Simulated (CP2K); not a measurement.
# MNDO run of BSiH4O2 (SMILES O[B]O[SiH3])

What is the vertical electron affinity of BSiH4O2 at MNDO? 

The calculation is run with CP2K 2026.2.

3 further runs of the same task are left out: 3 set aside as unsound or not needed.

## Step 1: The molecule

BSiH4O2 has 8 atoms, charge 0, and is taken as a doublet. As SMILES, `O[B]O[SiH3]`. The shape is that of a GFN2-xTB optimisation. This is one conformer, not always the lowest.

Bond lengths: O1–B2 1.362 Å, B2–O3 1.321 Å, O3–Si4 1.622 Å, O1–H5 0.955 Å, Si4–H6 1.462 Å, Si4–H7 1.464 Å, Si4–H8 1.463 Å. Angles: O1–B2–O3 120.2°, B2–O3–Si4 156.8°, B2–O1–H5 119.4°, O3–Si4–H6 103.6°, O3–Si4–H7 113.3°, O3–Si4–H8 103.6°, H6–Si4–H7 111.4°, H6–Si4–H8 113.5°, H7–Si4–H8 111.1°.

## Step 2: The energy at MNDO

Contents of molecule.inp:

```
&GLOBAL
  PROJECT_NAME molecule
  RUN_TYPE ENERGY
  PRINT_LEVEL MEDIUM
&END GLOBAL

&FORCE_EVAL
  METHOD QS
  &DFT
    MULTIPLICITY 2
    LSD T
    &QS
      METHOD MNDO
      EPS_DEFAULT 1.0E-10
      &SE
        &COULOMB
          CUTOFF [angstrom] 50
          RC_RANGE [angstrom] 0
        &END COULOMB
        &EXCHANGE
          CUTOFF [angstrom] 50
          RC_RANGE [angstrom] 0
        &END EXCHANGE
      &END SE
    &END QS
    # isolated system
    &POISSON
      PERIODIC NONE
      POISSON_SOLVER ANALYTIC
    &END POISSON
    &SCF
      SCF_GUESS ATOMIC
      EPS_SCF 1.0E-06
      MAX_SCF 50
      &OT
        MINIMIZER DIIS
        PRECONDITIONER FULL_ALL
      &END OT
      &OUTER_SCF
        EPS_SCF 1.0E-06
        MAX_SCF 5
      &END OUTER_SCF
    &END SCF
    &PRINT
      &MOMENTS
        PERIODIC F
        REFERENCE COM
        MAX_MOMENT 1
      &END MOMENTS
      &MO_CUBES
        NLUMO 5
        NHOMO -1
        WRITE_CUBE F
      &END MO_CUBES
      &HIRSHFELD OFF
      &END HIRSHFELD
    &END PRINT
  &END DFT
  # structure
  &SUBSYS
    # box in angstrom
    &CELL
      ABC 16.1 15.6 15.7
      PERIODIC NONE
    &END CELL
    &COORD
      O      1.360790     1.153290    -1.250070
      B      1.535600     0.290030    -0.210600
      O      0.489340    -0.254720     0.383210
      Si    -1.078230    -0.595340     0.624160
      H      2.125220     1.526000    -1.683920
      H     -1.316900    -0.164670     2.000950
      H     -1.970000     0.091780    -0.311360
      H     -1.145810    -2.046380     0.447620
    &END COORD
    &TOPOLOGY
      &CENTER_COORDINATES
      &END CENTER_COORDINATES
    &END TOPOLOGY
  &END SUBSYS
&END FORCE_EVAL
```

Run with:

```bash
OMP_NUM_THREADS=1 cp2k.psmp -i molecule.inp > molecule.out 2>&1
```

The program printed:

```text
CP2K| version string:                                       CP2K version 2026.2
[...]
 GLOBAL| Method name                                                        CP2K
[...]
 GLOBAL| Run type                                                         ENERGY
[...]
                             - Atoms:                                          8
[...]
                             - Spherical basis functions:                     20
[...]
 Number of electrons:                                                         12
[...]
     1 OT DIIS     0.15E+00    0.0     0.19005072       -27.6093506142 -2.76E+01
[...]
     3 OT DIIS     0.15E+00    0.0     0.00000066       -31.6554903310 -1.52E-09
  *** SCF run converged in     3 steps ***
  Core-core repulsion energy [eV]:                           1283.26363268790737
  Core Hamiltonian energy [eV]:                             -1384.24094960872367
  Two-electron integral energy [eV]:                        -1520.82476328728035
  Electronic energy [eV]:                                   -2144.65333125236384
  Total energy [eV]:                                         -861.38969856445647
  Atomic reference energy [eV]:                               855.30510184498735
  Heat of formation [kcal/mol]:                              -140.31414480419744
[...]
 SE_DIPOLE| Moment [Debye]          0.15705152      -0.34945706       0.52924829
 SE_DIPOLE| Derivative [a.u.]       0.00000000       0.00000000       0.00000000
 *** WARNING in qs_scf_post_se.F:140 :: Printing of MO cube files not ***
 *** implemented for Semi-Empirical method.                           ***
 ENERGY| Total FORCE_EVAL ( QS ) energy [hartree]            -31.655490331004010
[...]
```

It took 1.1 s on 1 thread of Arm Neoverse V1, shared host.

## Step 3: The singlet anion at the same level

Contents of calc.inp:

```
&GLOBAL
   PROJECT_NAME calc
   RUN_TYPE ENERGY
   PRINT_LEVEL MEDIUM
&END GLOBAL

&FORCE_EVAL
   METHOD QS
   &DFT
      CHARGE -1
      &QS
         METHOD MNDO
         EPS_DEFAULT 1.0E-10
         &SE
            &COULOMB
               CUTOFF [angstrom] 50
               RC_RANGE [angstrom] 0
            &END COULOMB
            &EXCHANGE
               CUTOFF [angstrom] 50
               RC_RANGE [angstrom] 0
            &END EXCHANGE
         &END SE
      &END QS
      # isolated system
      &POISSON
         PERIODIC NONE
         POISSON_SOLVER ANALYTIC
      &END POISSON
      # self-consistent field
      &SCF
         SCF_GUESS ATOMIC
         EPS_SCF 1.0E-06
         MAX_SCF 100
         ADDED_MOS 2
         &DIAGONALIZATION
            ALGORITHM STANDARD
         &END DIAGONALIZATION
         &MIXING
            METHOD DIRECT_P_MIXING
            ALPHA 0.4
         &END MIXING
      &END SCF
      # extra output
      &PRINT
         &MOMENTS
            PERIODIC F
            REFERENCE COM
            MAX_MOMENT 1
         &END MOMENTS
         &MO ON
            ENERGIES T
            OCCUPATION_NUMBERS T
            NDIGITS 6
            &EACH
               QS_SCF 0
            &END EACH
            ADD_LAST NUMERIC
         &END MO
         &HIRSHFELD OFF
         &END HIRSHFELD
      &END PRINT
   &END DFT
   &SUBSYS
      # vacuum box
      &CELL
         ABC 16.1 15.6 15.7
         PERIODIC NONE
      &END CELL
      &COORD
         O      1.360790     1.153290    -1.250070
         B      1.535600     0.290030    -0.210600
         O      0.489340    -0.254720     0.383210
         Si    -1.078230    -0.595340     0.624160
         H      2.125220     1.526000    -1.683920
         H     -1.316900    -0.164670     2.000950
         H     -1.970000     0.091780    -0.311360
         H     -1.145810    -2.046380     0.447620
      &END COORD
      &TOPOLOGY
         &CENTER_COORDINATES
         &END CENTER_COORDINATES
      &END TOPOLOGY
   &END SUBSYS
&END FORCE_EVAL
```

Run with:

```bash
OMP_NUM_THREADS=1 cp2k.psmp calc.inp > calc.out
```

The program printed:

```text
CP2K| version string:                                       CP2K version 2026.2
[...]
 GLOBAL| Method name                                                        CP2K
[...]
 GLOBAL| Run type                                                         ENERGY
[...]
                             - Atoms:                                          8
[...]
                             - Spherical basis functions:                     20
[...]
 Number of electrons:                                                         24
[...]
     1 P_Mix/Diag. 0.40E+00    0.0     0.99641919       -26.1045465890 -2.61E+01
[...]
    17 DIIS/Diag.  0.10E-06    0.0     0.00000021       -31.6659662908 -2.16E-12
  *** SCF run converged in    17 steps ***
  Core-core repulsion energy [eV]:                           1283.26363268790737
  Core Hamiltonian energy [eV]:                             -1414.01430193185456
  Two-electron integral energy [eV]:                        -1461.84818936562192
  Electronic energy [eV]:                                   -2144.93839661466563
  Total energy [eV]:                                         -861.67476392675815
  Atomic reference energy [eV]:                               855.30510184498735
  Heat of formation [kcal/mol]:                              -146.88790874761142
[...]
 SE_DIPOLE| Moment [Debye]          4.84629326       0.41920865      -0.05763653
 SE_DIPOLE| Derivative [a.u.]       0.00000000       0.00000000       0.00000000
 ENERGY| Total FORCE_EVAL ( QS ) energy [hartree]            -31.665966290764249
[...]
```

Wall time 0.3 s (1 thread of Arm Neoverse V1, shared host).

## Step 4: Results

At MNDO:

| quantity | value |
| --- | --- |
| doublet BSiH4O2: total energy | -31.65549 Eh |
| doublet BSiH4O2: dipole moment | 0.65 D |
| doublet BSiH4O2: heat of formation | -140.3 kcal/mol |
| singlet anion: total energy | -31.66597 Eh |
| singlet anion: HOMO energy | -0.75 eV |
| singlet anion: LUMO energy | 6.58 eV |
| singlet anion: HOMO–LUMO gap | 7.32 eV |
| singlet anion: heat of formation | -146.9 kcal/mol |
| vertical electron affinity (to the singlet anion) | 0.285 eV |

At fixed nuclei the extra electron is bound by 0.29 eV (6.6 kcal/mol). A minimal valence basis can't be trusted even for the sign of an electron affinity.
